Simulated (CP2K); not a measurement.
**B2H3SCl (SMILES SBBCl): PM3**

What is the energy change on altering one bond length of B2H3SCl at PM3? 

The calculation is run with CP2K 2026.2.

### Step 1. The system as given

The species is B2H3SCl (7 atoms), meant as a singlet with charge 0. As SMILES, `SBBCl`. The coordinates come from a GFN2-xTB relaxation. This is one conformer, not always the lowest.

Bond lengths: S1–B2 1.766 Å, B2–B3 1.655 Å, B3–Cl4 1.707 Å, S1–H5 1.335 Å, B2–H6 1.174 Å, B3–H7 1.183 Å. Angles: S1–B2–B3 123.3°, B2–B3–Cl4 123.1°, S1–B2–H6 112.1°, B3–B2–H6 124.5°, B2–S1–H5 100.6°, B2–B3–H7 122.4°, Cl4–B3–H7 114.5°.

### Step 2. Energy and forces at PM3

qs.inp reads:

```
&GLOBAL
    PROJECT_NAME qs
    RUN_TYPE ENERGY_FORCE
    PRINT_LEVEL MEDIUM
&END GLOBAL

&FORCE_EVAL
    METHOD QUICKSTEP
    &DFT
        &QS
            METHOD PM3
            EPS_DEFAULT 1.0E-10
            &SE
                &COULOMB
                    CUTOFF [angstrom] 50
                    RC_RANGE [angstrom] 0
                &END COULOMB
                &EXCHANGE
                    CUTOFF [angstrom] 50
                    RC_RANGE [angstrom] 0
                &END EXCHANGE
            &END SE
        &END QS
        &POISSON
            PERIODIC NONE
            POISSON_SOLVER ANALYTIC
        &END POISSON
        &SCF
            SCF_GUESS ATOMIC
            EPS_SCF 1.0E-07
            MAX_SCF 30
            &OT
                MINIMIZER CG
                PRECONDITIONER FULL_ALL
            &END OT
            &OUTER_SCF
                EPS_SCF 1.0E-07
                MAX_SCF 10
            &END OUTER_SCF
        &END SCF
        &PRINT
            &MOMENTS
                PERIODIC F
                REFERENCE COM
                MAX_MOMENT 1
            &END MOMENTS
            &MO_CUBES
                NLUMO 1
                NHOMO -1
                WRITE_CUBE F
            &END MO_CUBES
            &HIRSHFELD OFF
            &END HIRSHFELD
        &END PRINT
    &END DFT
    &SUBSYS
        &CELL
            ABC 19.2 19.7 19.1
            PERIODIC NONE
        &END CELL
        &COORD
            S     -1.419020     1.377040     0.056050
            B     -0.132470     0.363560     0.716130
            B      0.780870    -0.662980    -0.206850
            Cl     0.385170    -2.307390    -0.440450
            H     -1.394210     1.003420    -1.225070
            H      0.019300     0.535680     1.867600
            H      1.760340    -0.309340    -0.767400
        &END COORD
        &TOPOLOGY
            &CENTER_COORDINATES
            &END CENTER_COORDINATES
        &END TOPOLOGY
    &END SUBSYS
    &PRINT
        &FORCES ON
        &END FORCES
    &END PRINT
&END FORCE_EVAL
```

Started as:

```bash
$ OMP_NUM_THREADS=1 cp2k.psmp -i qs.inp > qs.out 2>&1
```

Standard output:

```text
CP2K| version string:                                       CP2K version 2026.2
[...]
 GLOBAL| Method name                                                        CP2K
[...]
 GLOBAL| Run type                                                   ENERGY_FORCE
[...]
                             - Atoms:                                          7
[...]
                             - Spherical basis functions:                     19
[...]
 Number of electrons:                                                         22
[...]
     1 OT CG       0.15E+00    0.0     0.42450025       -20.7811933259 -2.08E+01
[...]
     7 OT CG       0.47E+00    0.0     0.00000009       -24.4857990879 -2.95E-12
  *** SCF run converged in     7 steps ***
  Core-core repulsion energy [eV]:                            943.65549073754710
  Core Hamiltonian energy [eV]:                              -991.38185417902628
  Two-electron integral energy [eV]:                        -1237.13222914533299
  Electronic energy [eV]:                                   -1609.94796875169277
  Total energy [eV]:                                         -666.29247801414567
  Atomic reference energy [eV]:                               664.77190417399356
  Heat of formation [kcal/mol]:                               -35.06526855097754
[...]
 SE_DIPOLE| Moment [Debye]         -1.19881103      -0.57982807       0.47016441
 SE_DIPOLE| Derivative [a.u.]       0.00000000       0.00000000       0.00000000
 *** WARNING in qs_scf_post_se.F:140 :: Printing of MO cube files not ***
 *** implemented for Semi-Empirical method.                           ***
 ENERGY| Total FORCE_EVAL ( QS ) energy [hartree]            -24.485799087855625
 FORCES| Atomic forces [hartree/bohr]
 FORCES|   Atom     x               y               z               |f|
 FORCES|      1  7.09525176E-03 -7.80407675E-03 -1.89436731E-03   1.07161019E-02
 FORCES|      2 -7.38214447E-04 -3.62629574E-03 -2.86466477E-02   2.88846915E-02
 FORCES|      3 -1.33304520E-02 -1.13520805E-02  1.24493852E-02   2.14838980E-02
 FORCES|      4 -6.18176828E-04  1.70853176E-02  5.41795048E-03   1.79344475E-02
 FORCES|      5  3.60031536E-05  1.52557872E-03  5.60839668E-03   5.81229730E-03
 FORCES|      6  6.13085995E-03 -4.68611516E-03  5.57019629E-03   9.51704816E-03
 FORCES|      7  1.42472841E-03  8.85767185E-03  1.49508637E-03   9.09524518E-03
 FORCES| Sum    -1.52655666E-16  5.41233725E-16 -4.16333634E-17
 FORCES| Total atomic force                                       5.63889203E-16
[...]
```

It took 1.1 s on 1 thread of Intel Xeon 6975P-C (Granite Rapids), shared host; peak memory 0.19 GiB.

### Step 3. The distorted shape

calc.inp reads:

```
&GLOBAL
   PROJECT calc
   RUN_TYPE ENERGY_FORCE
   PRINT_LEVEL MEDIUM
&END GLOBAL

&FORCE_EVAL
   METHOD QS
   &DFT
      # Quickstep
      &QS
         METHOD PM3
         EPS_DEFAULT 1.0E-10
         &SE
            &COULOMB
               CUTOFF [angstrom] 50
               RC_RANGE [angstrom] 0
            &END COULOMB
            &EXCHANGE
               CUTOFF [angstrom] 50
               RC_RANGE [angstrom] 0
            &END EXCHANGE
         &END SE
      &END QS
      &POISSON
         PERIODIC NONE
         POISSON_SOLVER ANALYTIC
      &END POISSON
      # self-consistent field
      &SCF
         SCF_GUESS ATOMIC
         EPS_SCF 1.0E-07
         MAX_SCF 30
         &OT
            MINIMIZER CG
            PRECONDITIONER FULL_ALL
         &END OT
         &OUTER_SCF
            EPS_SCF 1.0E-07
            MAX_SCF 10
         &END OUTER_SCF
      &END SCF
      &PRINT
         &MOMENTS
            PERIODIC F
            REFERENCE COM
            MAX_MOMENT 1
         &END MOMENTS
         &MO_CUBES
            NLUMO 1
            NHOMO -1
            WRITE_CUBE F
         &END MO_CUBES
         &HIRSHFELD OFF
         &END HIRSHFELD
      &END PRINT
   &END DFT
   &SUBSYS
      &CELL
         ABC 19.2 19.7 19.9
         PERIODIC NONE
      &END CELL
      &COORD
         S     -1.433907     1.601226     0.824769
         B     -0.147357     0.587746     1.484849
         B      0.765983    -0.438794     0.561869
         Cl     0.370283    -2.083204     0.328269
         H     -1.394210     1.003420    -1.225070
         H      0.004413     0.759866     2.636319
         H      1.745453    -0.085154     0.001319
      &END COORD
      &TOPOLOGY
         &CENTER_COORDINATES
         &END CENTER_COORDINATES
      &END TOPOLOGY
   &END SUBSYS
   &PRINT
      &FORCES ON
      &END FORCES
   &END PRINT
&END FORCE_EVAL
```

Started as:

```bash
$ OMP_NUM_THREADS=1 cp2k.psmp calc.inp > calc.out
```

Standard output:

```text
CP2K| version string:                                       CP2K version 2026.2
[...]
 GLOBAL| Method name                                                        CP2K
[...]
 GLOBAL| Run type                                                   ENERGY_FORCE
[...]
                             - Atoms:                                          7
[...]
                             - Spherical basis functions:                     19
[...]
 Number of electrons:                                                         22
[...]
     1 OT CG       0.15E+00    0.0     0.42428980       -20.7417863784 -2.07E+01
[...]
     9 OT CG       0.53E+00    0.0     0.00000006       -24.3742690442 -6.64E-13
  *** SCF run converged in     9 steps ***
  Core-core repulsion energy [eV]:                            925.05312074571202
  Core Hamiltonian energy [eV]:                              -991.01534884050182
  Two-electron integral energy [eV]:                        -1194.59072617974994
  Electronic energy [eV]:                                   -1588.31071193037678
  Total energy [eV]:                                         -663.25759118466488
  Atomic reference energy [eV]:                               664.77190417399356
  Heat of formation [kcal/mol]:                                34.92088988965598
[...]
 SE_DIPOLE| Moment [Debye]         -1.19913079      -0.48329554       0.90088423
 SE_DIPOLE| Derivative [a.u.]       0.00000000       0.00000000       0.00000000
 *** WARNING in qs_scf_post_se.F:140 :: Printing of MO cube files not ***
 *** implemented for Semi-Empirical method.                           ***
 ENERGY| Total FORCE_EVAL ( QS ) energy [hartree]            -24.374269044198421
 FORCES| Atomic forces [hartree/bohr]
 FORCES|   Atom     x               y               z               |f|
 FORCES|      1  1.23123864E-02 -3.45788294E-02 -8.23851685E-02   9.01920523E-02
 FORCES|      2 -4.15019756E-03 -1.34035394E-03 -3.18922560E-02   3.21890770E-02
 FORCES|      3 -1.37821051E-02 -1.05076697E-02  1.24313036E-02   2.13282642E-02
 FORCES|      4 -8.13418179E-04  1.67489230E-02  5.27758650E-03   1.75795617E-02
 FORCES|      5 -8.80955572E-04  2.51268468E-02  8.91627642E-02   9.26398026E-02
 FORCES|      6  5.87639861E-03 -4.38324533E-03  5.95532700E-03   9.44514796E-03
 FORCES|      7  1.43789149E-03  8.93432858E-03  1.45044326E-03   9.16479922E-03
 FORCES| Sum     6.93889390E-17  6.93889390E-18 -2.49800181E-16
 FORCES| Total atomic force                                       2.59351313E-16
[...]
```

Wall time 1.1 s (1 thread of Intel Xeon 6975P-C (Granite Rapids), shared host); peak memory 0.19 GiB.

### Step 4. Results

At PM3:

```
                                                         quantity           value
                                        first shape: total energy    -24.48580 Eh
                                       first shape: dipole moment          1.41 D
           first shape: heat of formation at this unrelaxed shape  -35.1 kcal/mol
                            first shape: largest force on an atom      1.485 eV/Å
                                    distorted shape: total energy    -24.37427 Eh
                                   distorted shape: dipole moment          1.58 D
       distorted shape: heat of formation at this unrelaxed shape   34.9 kcal/mol
                        distorted shape: largest force on an atom      4.764 eV/Å
energy change with the S1–H5 bond stretched from 1.335 to 2.136 Å        3.035 eV
```

In words: With the S1–H5 bond stretched from 1.335 to 2.136 Å the energy rises by 3.03 eV (70 kcal/mol). The first shape isn't relaxed at this level, so the change isn't measured from a minimum. The largest force (first shape) is 1.49 eV/Å: the shape isn't a stationary point for this species at this level.
